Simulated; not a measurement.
# wB97-D3(BJ)/6-311+G(d,p) (accuracy low, damping of r2scan, paw set gaussian, start density atoms) run of C2H6Be2Cl2 ((MeBe-mu-Cl)2)

What is the vertical electron affinity of C2H6Be2Cl2 ((MeBe-mu-Cl)2) at wB97-D3(BJ)/6-311+G** (accuracy low, damping of r2scan, paw set gaussian, start density atoms)? 

The results are computed with an electronic-structure code.

3 further runs of the same task are left out: 3 set aside as unsound or not needed.

## 1. The molecule

C2H6Be2Cl2 has 12 atoms, charge 0, and is taken as a singlet. Geometry: a GFN2-xTB relaxation, a rough one for these elements and not checked as a minimum.

Bond lengths: Be1–C2 1.747 Å, Be1–Cl3 1.957 Å, Cl3–Be4 1.956 Å, Be4–C5 1.746 Å, Be1–Cl6 1.956 Å, Be4–Cl6 1.957 Å, C2–H7 1.091 Å, C2–H8 1.087 Å, C2–H9 1.088 Å, C5–H10 1.087 Å, C5–H11 1.087 Å, C5–H12 1.091 Å. Some angles: C2–Be1–Cl3 130.9°, C2–Be1–Cl6 131.7°, Cl3–Be1–Cl6 96.6°, Be1–Cl3–Be4 82.3°, Cl3–Be4–C5 131.3°, Cl3–Be4–Cl6 96.6°, C5–Be4–Cl6 131.2°, Be1–Cl6–Be4 82.3°, Be1–C2–H7 111.4°, Be1–C2–H8 115.7°.

## 2. Energy and gradient at wB97-D3(BJ)/6-311+G(d,p) (accuracy low, damping of r2scan, paw set gaussian, start density atoms)

Contents of molecule.yaml:

```yaml
basis:
  gaussian:
    orbitals: 6-311+G_st__st_-spherical.json
crystal:
  periodic: [false, false, false]
  atoms:
    - {symbol: Be, position_ang: [-0.580770, 0.090520, -1.201380]}
    - {symbol: C, position_ang: [-1.259240, -0.733600, -2.583790]}
    - {symbol: Cl, position_ang: [1.275090, 0.507880, -0.742340]}
    - {symbol: Be, position_ang: [0.524350, 0.627510, 1.060320]}
    - {symbol: C, position_ang: [1.273440, 0.499400, 2.632700]}
    - {symbol: Cl, position_ang: [-1.356810, 0.597560, 0.521440]}
    - {symbol: H, position_ang: [-1.042880, -1.802850, -2.555970]}
    - {symbol: H, position_ang: [-2.340790, -0.681890, -2.678820]}
    - {symbol: H, position_ang: [-0.877350, -0.417850, -3.552050]}
    - {symbol: H, position_ang: [2.294780, 0.865930, 2.698920]}
    - {symbol: H, position_ang: [0.745610, 0.988810, 3.447570]}
    - {symbol: H, position_ang: [1.344570, -0.541430, 2.953390]}
magnetization:
  spin_polarized: false
hamiltonian:
  xc: {name: wB97}
  dispersion: {method: d3bj, functional: r2scan}
accuracy: low
output: {forces: true, orbitals: {seedname: orbitals}}
```

The basis set 6-311+G** is read from a file made from the Basis Set Exchange's data (not shown).

The run is started by

```bash
$ dft run molecule.yaml --threads 1 --pin off --max-ram 3480MiB --events-out events.jsonl --progress --plain --runs-dir runs
```

The log of the run, shortened:

```text
Warning: the engine holds no damping parameters fitted to this dispersion correction and functional, so the run takes those fitted to r2scan beside the three-body term, which d3bj leaves out (hamiltonian.dispersion, under Limitations)
Warning: RAYON_NUM_THREADS=1 ignored (pool sized by the plan → 1); use --threads N
Functional definition: wB97
  name "wB97"
[...]
      + integral(e_c_pw_opposite_spin*poly(b97_u_opposite, 1, cos1, cos2, cos3, cos4))
1528 factors; their error is unknown
588 factors; integrals over basis functions are off by at most 3.2e-5 eV
[...]
mean field -28025.42216288 eV, -1029.9152681724 hartree, gradient 6.0e-5 eV, S^2 0.000000; 0 other end points of the search recorded, 0 dependent functions left out
[...]
reference -28025.42213340 eV, -1029.9152670891 hartree; 30, 30 occupied and 154, 154 virtual orbitals, 1528 factors
Total energy: -28025.51242979 eV, -1029.9185854202 hartree
Atom 0 at    -0.580770     0.090520    -1.201380 Å, force    -0.640549    -0.742470    -1.289161 eV/Å
Atom 1 at    -1.259240    -0.733600    -2.583790 Å, force     0.309543     0.361209     0.595045 eV/Å
Atom 2 at     1.275090     0.507880    -0.742340 Å, force     1.215307     0.058929    -0.603958 eV/Å
Atom 3 at     0.524350     0.627510     1.060320 Å, force     0.695526    -0.092374     1.456476 eV/Å
Atom 4 at     1.273440     0.499400     2.632700 Å, force    -0.330832     0.053641    -0.686289 eV/Å
Atom 5 at    -1.356810     0.597560     0.521440 Å, force    -1.222444     0.137852     0.563391 eV/Å
Atom 6 at    -1.042880    -1.802850    -2.555970 Å, force     0.169594    -0.297165     0.201179 eV/Å
Atom 7 at    -2.340790    -0.681890    -2.678820 Å, force    -0.388764     0.161110     0.167196 eV/Å
Atom 8 at    -0.877350    -0.417850    -3.552050 Å, force     0.274683     0.284061    -0.220322 eV/Å
Atom 9 at     2.294780     0.865930     2.698920 Å, force     0.347014     0.198543    -0.215332 eV/Å
Atom 10 at     0.745610     0.988810     3.447570 Å, force    -0.356241     0.254634     0.122129 eV/Å
Atom 11 at     1.344570    -0.541430     2.953390 Å, force    -0.072836    -0.377970    -0.090356 eV/Å
Dipole moment:    -0.008375     0.136575    -0.028034 e Å
```

Run time: 29 s. Hardware: 1 thread of Intel Xeon at 2.70GHz, shared host; peak memory 0.45 GiB.

## 3. The doublet anion at the same level

Changes to molecule.yaml since step 2:

```diff
@@ -18,4 +18,6 @@
     - {symbol: H, position_ang: [1.344570, -0.541430, 2.953390]}
+total_charge: -1
 magnetization:
   spin_polarized: false
+  initial_magnetization: 1
 hamiltonian:
```

The basis set 6-311+G** is read from a file made from the Basis Set Exchange's data (not shown).

The run is started by

```bash
$ dft run molecule.yaml --threads 1 --pin off --max-ram 3480MiB --events-out events.jsonl --progress --plain --runs-dir runs
```

The log of the run, shortened:

```text
Warning: the engine holds no damping parameters fitted to this dispersion correction and functional, so the run takes those fitted to r2scan beside the three-body term, which d3bj leaves out (hamiltonian.dispersion, under Limitations)
Warning: RAYON_NUM_THREADS=1 ignored (pool sized by the plan → 1); use --threads N
Functional definition: wB97
  name "wB97"
[...]
      + integral(e_c_pw_opposite_spin*poly(b97_u_opposite, 1, cos1, cos2, cos3, cos4))
1528 factors; their error is unknown
588 factors; integrals over basis functions are off by at most 3.2e-5 eV
[...]
mean field -28024.71655270 eV, -1029.8893374764 hartree, gradient 8.2e-7 eV, S^2 0.750000; 8 other end points of the search recorded, 0 dependent functions left out
[...]
reference -28024.71654635 eV, -1029.8893372431 hartree; 31, 30 occupied and 153, 154 virtual orbitals, 1528 factors
Total energy: -28024.80684274 eV, -1029.8926555742 hartree
Atom 0 at    -0.580770     0.090520    -1.201380 Å, force    -0.653930    -0.502118    -1.328139 eV/Å
Atom 1 at    -1.259240    -0.733600    -2.583790 Å, force     0.300143     0.246016     0.563906 eV/Å
Atom 2 at     1.275090     0.507880    -0.742340 Å, force     1.265695    -0.066753    -0.599559 eV/Å
Atom 3 at     0.524350     0.627510     1.060320 Å, force     0.674683     0.146540     1.398879 eV/Å
Atom 4 at     1.273440     0.499400     2.632700 Å, force    -0.301446    -0.041028    -0.615724 eV/Å
Atom 5 at    -1.356810     0.597560     0.521440 Å, force    -1.255937     0.015482     0.609171 eV/Å
Atom 6 at    -1.042880    -1.802850    -2.555970 Å, force     0.181605    -0.384710     0.197779 eV/Å
Atom 7 at    -2.340790    -0.681890    -2.678820 Å, force    -0.413732     0.193335     0.174157 eV/Å
Atom 8 at    -0.877350    -0.417850    -3.552050 Å, force     0.284905     0.329362    -0.213469 eV/Å
Atom 9 at     2.294780     0.865930     2.698920 Å, force     0.356982     0.233204    -0.237973 eV/Å
Atom 10 at     0.745610     0.988810     3.447570 Å, force    -0.375998     0.291490     0.108006 eV/Å
Atom 11 at     1.344570    -0.541430     2.953390 Å, force    -0.062970    -0.460820    -0.057034 eV/Å
Dipole moment:     0.095077    -1.287114     0.264162 e Å
```

It took 4.1 min on 1 thread of Intel Xeon at 2.70GHz, shared host; peak memory 0.96 GiB.

## 4. Summary of results

Level: wB97-D3(BJ)/6-311+G** (accuracy low, damping of r2scan, paw set gaussian, start density atoms).

| quantity | value |
| --- | --- |
| singlet C2H6Be2Cl2: total energy | -1029.91859 Eh |
| singlet C2H6Be2Cl2: dipole moment | 0.67 D |
| singlet C2H6Be2Cl2: HOMO energy | -10.81 eV |
| singlet C2H6Be2Cl2: LUMO energy | 0.83 eV |
| singlet C2H6Be2Cl2: HOMO–LUMO gap | 11.64 eV |
| singlet C2H6Be2Cl2: dispersion energy | -8.71 kJ/mol |
| singlet C2H6Be2Cl2: largest force on an atom | 1.620 eV/Å |
| doublet anion: total energy | -1029.89266 Eh |
| doublet anion: dispersion energy | -8.71 kJ/mol |
| doublet anion: ⟨S²⟩ | 0.750 |
| doublet anion: largest force on an atom | 1.563 eV/Å |
| vertical electron affinity (to the doublet anion) | -0.706 eV |

In words: The anion lies 0.71 eV (16.3 kcal/mol) above the neutral: the electron isn't bound at this level, and such a value depends on the basis. The largest force (singlet C2H6Be2Cl2) is 1.62 eV/Å: the shape isn't a stationary point for this species at this level. The accuracy setting (singlet C2H6Be2Cl2) is loose, so the last digits carry no meaning. Mulliken charges (doublet anion) run from -1.08 on Be4 to +0.18 on C2; in a basis this large or diffuse they mean little. The accuracy setting (doublet anion) is loose, so the last digits carry no meaning. The HOMO (doublet anion) lies at positive energy, 3.26 eV; only total energies tell whether the electron is bound.
